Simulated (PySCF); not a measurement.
# C5H8Si: the cost of one run

Programs: PySCF 2.14.0, with density-fitted response routines of our own. Each step states its level of theory. These are calculated values for one molecule in the gas phase, unless marked as measured. Atoms count from 0, in the outputs and in this text.

**1. The starting structure**

14 atoms, charge 0, multiplicity 1; geometry from: GFN2-xTB. The atoms were then displaced at random by about 0.01 Å, so the start is not that level's minimum.

Bonds of the start (Å): C0–Si1 1.92, Si1–C2 1.90, C2–C3 1.29, C3–C4 1.47, C4–C5 1.33, C5–Si1 1.88, C0–H6 1.09, C0–H7 1.05, C0–H8 1.10, Si1–H9 1.48, C2–H10 1.08, C3–H11 1.10, C4–H12 1.10, C5–H13 1.08.

**2. Relaxing the molecule at PBE0-D3(BJ)/def2-SVP**

What the job is given:

```
{"job": {"xc": "PBE0", "basis": "def2-SVP", "d3": "d3bj", "grid": 1, "shake": 0.01, "kind": "geom"}, "charge": 0, "multiplicity": 1}
C      2.237130    -0.183390     0.216470
Si     0.508130    -0.097510     1.047710
C     -0.596610     1.354440     0.513750
C     -1.643030     0.888160    -0.079650
C     -1.780700    -0.568290    -0.206680
C     -0.766090    -1.267100     0.304800
H      2.145560    -0.065970    -0.866090
H      2.728900    -1.092280     0.425570
H      2.851680     0.648840     0.592280
H      0.620160    -0.218650     2.519900
H     -0.417260     2.408170     0.673550
H     -2.464270     1.508750    -0.460740
H     -2.672880    -0.984640    -0.686570
H     -0.757880    -2.345620     0.277970
```

On the command line:

```
> OMP_NUM_THREADS=1 python probes_run.py task.json out
```

This one command runs all jobs of the session in turn.

**Question.** How long does this first job take on 1 thread of Arm Neoverse V1, shared host, and how much memory does it need?

About 55 s, with a peak of 0.5 GiB.
